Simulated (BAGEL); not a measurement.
# C2H6AlN (SMILES CC#[N+][AlH3-]): a chain of runs

Aim: the energy (HF/def2-SVP), then a single-point energy (NEVPT2(2,2)/def2-SVP) of C2H6AlN. 

The calculation is run with BAGEL 1.2.2.

2 further runs of the same task are left out: 2 set aside as unsound or not needed.

**1. Starting point**

The species is C2H6AlN (10 atoms), meant as a singlet with charge 0. SMILES: `CC#[N+][AlH3-]`. The C1–H6 distance was set to 3.056 Å, away from the relaxed value. At this shape a bond of the SMILES string is far longer than usual.

Bond lengths: C1–C2 1.442 Å, C2–N3 1.143 Å, N3–Al4 2.024 Å, C1–H5 1.091 Å, C1–H7 1.091 Å, Al4–H8 1.600 Å, Al4–H9 1.600 Å, Al4–H10 1.600 Å. Some angles: C1–C2–N3 180.0°, C2–N3–Al4 179.8°, C2–C1–H5 109.6°, C2–C1–H7 109.6°, N3–Al4–H8 99.2°, N3–Al4–H9 99.2°, N3–Al4–H10 99.2°, H5–C1–H7 109.3°, H8–Al4–H9 117.5°, H8–Al4–H10 117.5°.

**2. A single-point energy at HF/def2-SVP (density fitting with svp-jkfit) (run 1)**

File input.json:

```json
{ "bagel" : [

{
  "title" : "molecule",
  "basis" : "svp",
  "df_basis" : "svp-jkfit",
  "angstrom" : "true",
  "geometry" : [
    { "atom" : "C", "xyz" : [       0.330553,       2.385281,      -0.040991 ] },
    { "atom" : "C", "xyz" : [       0.985553,       1.374481,       0.751209 ] },
    { "atom" : "N", "xyz" : [       1.505353,       0.573281,       1.379609 ] },
    { "atom" : "Al", "xyz" : [       2.429653,      -0.841319,       2.493509 ] },
    { "atom" : "H", "xyz" : [      -0.168847,       3.099481,       0.615609 ] },
    { "atom" : "H", "xyz" : [      -1.738400,       1.077100,      -1.869700 ] },
    { "atom" : "H", "xyz" : [       1.068953,       2.909981,      -0.649391 ] },
    { "atom" : "H", "xyz" : [       1.868153,      -2.150119,       1.764209 ] },
    { "atom" : "H", "xyz" : [       1.821053,      -0.476119,       3.927609 ] },
    { "atom" : "H", "xyz" : [       3.951353,      -0.434319,       2.211809 ] }
  ]
},

{
  "title" : "hf"
},

{
  "title" : "print",
  "file" : "orbitals.molden",
  "orbitals" : "true"
}

]}
```

Run with:

```bash
$ BAGEL_NUM_THREADS=1 BAGEL input.json > input.out
```

The program printed:

```text
* using 1 threads per process

  ===============================================================
  ===============================================================

  *** Geometry ***

  { "atom" : "C", "xyz" : [      0.624655,      4.507528,     -0.077462 ] },
  { "atom" : "C", "xyz" : [      1.862425,      2.597393,      1.419579 ] },
  { "atom" : "N", "xyz" : [      2.844705,      1.083344,      2.607083 ] },
  { "atom" : "Al", "xyz" : [      4.591379,     -1.589862,      4.712049 ] },
  { "atom" : "H", "xyz" : [     -0.319075,      5.857170,      1.163332 ] },
  { "atom" : "H", "xyz" : [     -3.285100,      2.035424,     -3.533221 ] },
  { "atom" : "H", "xyz" : [      2.020028,      5.499067,     -1.227171 ] },
  { "atom" : "H", "xyz" : [      3.530298,     -4.063136,      3.333872 ] },
  { "atom" : "H", "xyz" : [      3.441291,     -0.899735,      7.422105 ] },
  { "atom" : "H", "xyz" : [      7.466975,     -0.820744,      4.179713 ] },

  Number of auxiliary basis functions:      463

  Since a DF basis is specified, we compute 2- and 3-index integrals:
    o Being stored without compression. Storage requirement is 0.030 GB

  Number of basis functions:       90
  Number of electrons      :       38

    * METHOD: MOLECULE                             0.22

  *** RHF ***

  === Nuclear Repulsion ===
   128.0278813496

      * DIIS with orbital gradients will be used.

  === RHF iteration (svp) ===
      0       -374.86446509          0.01397728           0.06
      1       -374.80889363          0.01884021           0.06
      2       -375.11937760          0.00277699           0.06
      3       -375.12748065          0.00188852           0.06
      4       -375.13001417          0.00072287           0.06
      5       -375.13042656          0.00027724           0.06
      6       -375.13049855          0.00006326           0.06
      7       -375.13050448          0.00002873           0.06
      8       -375.13050593          0.00000836           0.06
      9       -375.13050612          0.00000368           0.06
     10       -375.13050615          0.00000141           0.06
     11       -375.13050615          0.00000076           0.06
     12       -375.13050616          0.00000008           0.06
     13       -375.13050616          0.00000003           0.06
     14       -375.13050616          0.00000002           0.06
     15       -375.13050616          0.00000001           0.06
    * SCF iteration converged.

    * Permanent dipole moment:
           (    1.520587,    -2.390394,     1.849682) a.u.

    * METHOD: HF                                   1.06

    * METHOD: PRINT                                0.02

  ===============================================================
```

Run time: 1.4 s. Hardware: 1 thread of Arm Neoverse V1, shared host; peak memory 0.15 GiB.

**3. A single-point energy at NEVPT2(2,2)/def2-SVP (density fitting with svp-jkfit) (run 2)**

File nevpt2.json:

```json
{ "bagel" : [

{
  "title" : "molecule",
  "basis" : "svp",
  "df_basis" : "svp-jkfit",
  "angstrom" : "true",
  "geometry" : [
    { "atom" : "C", "xyz" : [    0.330553,    2.385281,   -0.040991 ] },
    { "atom" : "C", "xyz" : [    0.985553,    1.374481,    0.751209 ] },
    { "atom" : "N", "xyz" : [    1.505353,    0.573281,    1.379609 ] },
    { "atom" : "Al", "xyz" : [    2.429653,   -0.841319,    2.493509 ] },
    { "atom" : "H", "xyz" : [   -0.168847,    3.099481,    0.615609 ] },
    { "atom" : "H", "xyz" : [   -1.738400,    1.077100,   -1.869700 ] },
    { "atom" : "H", "xyz" : [    1.068953,    2.909981,   -0.649391 ] },
    { "atom" : "H", "xyz" : [    1.868153,   -2.150119,    1.764209 ] },
    { "atom" : "H", "xyz" : [    1.821053,   -0.476119,    3.927609 ] },
    { "atom" : "H", "xyz" : [    3.951353,   -0.434319,    2.211809 ] }
  ]
},
{
  "title" : "hf"
},
{
  "title" : "casscf",
  "nstate" : 1,
  "nact" : 2,
  "nclosed" : 18,
  "active" : [19, 20],
  "maxiter" : 200,
  "natocc" : "true"
},
{
  "title" : "nevpt2",
  "nstate" : 1,
  "nact" : 2,
  "nclosed" : 18,
  "active" : [19, 20],
  "maxiter" : 200,
  "natocc" : "true",
  "ncore" : 8
},
{
  "title" : "print",
  "file" : "orbitals.molden",
  "orbitals" : "true"
}

]}
```

Run with:

```bash
$ BAGEL_NUM_THREADS=1 BAGEL nevpt2.json > nevpt2.out
```

The program printed:

```text
* using 1 threads per process

  ===============================================================
  ===============================================================

  *** Geometry ***

  { "atom" : "C", "xyz" : [      0.624655,      4.507528,     -0.077462 ] },
  { "atom" : "C", "xyz" : [      1.862425,      2.597393,      1.419579 ] },
  { "atom" : "N", "xyz" : [      2.844705,      1.083344,      2.607083 ] },
[... 6 lines of this table left out ...]
  { "atom" : "H", "xyz" : [      7.466975,     -0.820744,      4.179713 ] },

  Number of auxiliary basis functions:      463

  Since a DF basis is specified, we compute 2- and 3-index integrals:
    o Being stored without compression. Storage requirement is 0.030 GB

  Number of basis functions:       90
  Number of electrons      :       38

    * METHOD: MOLECULE                             0.22

  *** RHF ***

[... 11 lines left out ...]
    * SCF iteration converged.
[... 1 line left out ...]
    * Permanent dipole moment:
[... 27 lines left out ...]
    * Second-order optimization converged. *

     guess   0:   closed 1.                   open ..

  === FCI iteration ===

      0  0      -375.11063979     1.02e-01      0.00
      1  0      -375.26372158     1.48e-02      0.00
      2  0 *    -375.26593327     4.30e-16      0.00

     * ci vector, state   0, <S^2> = 0.0000
       2.     0.7924684088
       .2    -0.6099129619

    * METHOD: CASSCF                               2.68

    * freezing 8 orbitals

  === DF-NEVPT2 calculation ===

    * 3-index integral transformation done
    * assembly done

      NEVPT2 correlation energy:   -0.4733594703      0.20

          (+0)     -0.4219292855
          (+0)'    -0.0069216769
          (+1)     -0.0119369373
          (+1)'    -0.0000000000
          (+2)     -0.0000325858
          (-1)     -0.0323726991
          (-1)'     0.0000000000
          (-2)     -0.0001662857

      NEVPT2 total energy:       -375.7392927426

    * METHOD: NEVPT2                               0.31

    * METHOD: PRINT                                0.02

  ===============================================================
```

It took 4.5 s on 1 thread of Arm Neoverse V1, shared host; peak memory 0.15 GiB.

**4. Outcome**

| quantity | value |
| --- | --- |
| run 1, HF/def2-SVP: total energy | -375.13051 Eh |
| run 1, HF/def2-SVP: dipole moment | 8.60 D |
| run 1, HF/def2-SVP: HOMO energy | -9.76 eV |
| run 1, HF/def2-SVP: LUMO energy | -3.68 eV |
| run 1, HF/def2-SVP: HOMO–LUMO gap | 6.08 eV |
| run 2, NEVPT2(2,2)/def2-SVP: total energy | -375.73929 Eh |
